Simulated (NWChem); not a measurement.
```csv
,SMILES,formula,geometry optimised at
A,[OH][Al]([OH])[Cl],AlH2O2Cl,PBE0/def2-SVP
B,C1=CO[Si@]1(F)O,C2H3FO2Si,PBE0/def2-SVP
C,FC(F)Br,CHBrF2,PBE0/def2-SVP
D,CCOCC,C4H10O,PBE-D3(BJ)/def2-SVP
```

Rank by dipole moment, lowest first, as NWChem gives it at M05-2X/6-31G*. Flexible species stand in one conformer each, which need not be the lowest.

D (1.22 D), C (1.52 D), A (2.31 D), B (3.35 D)
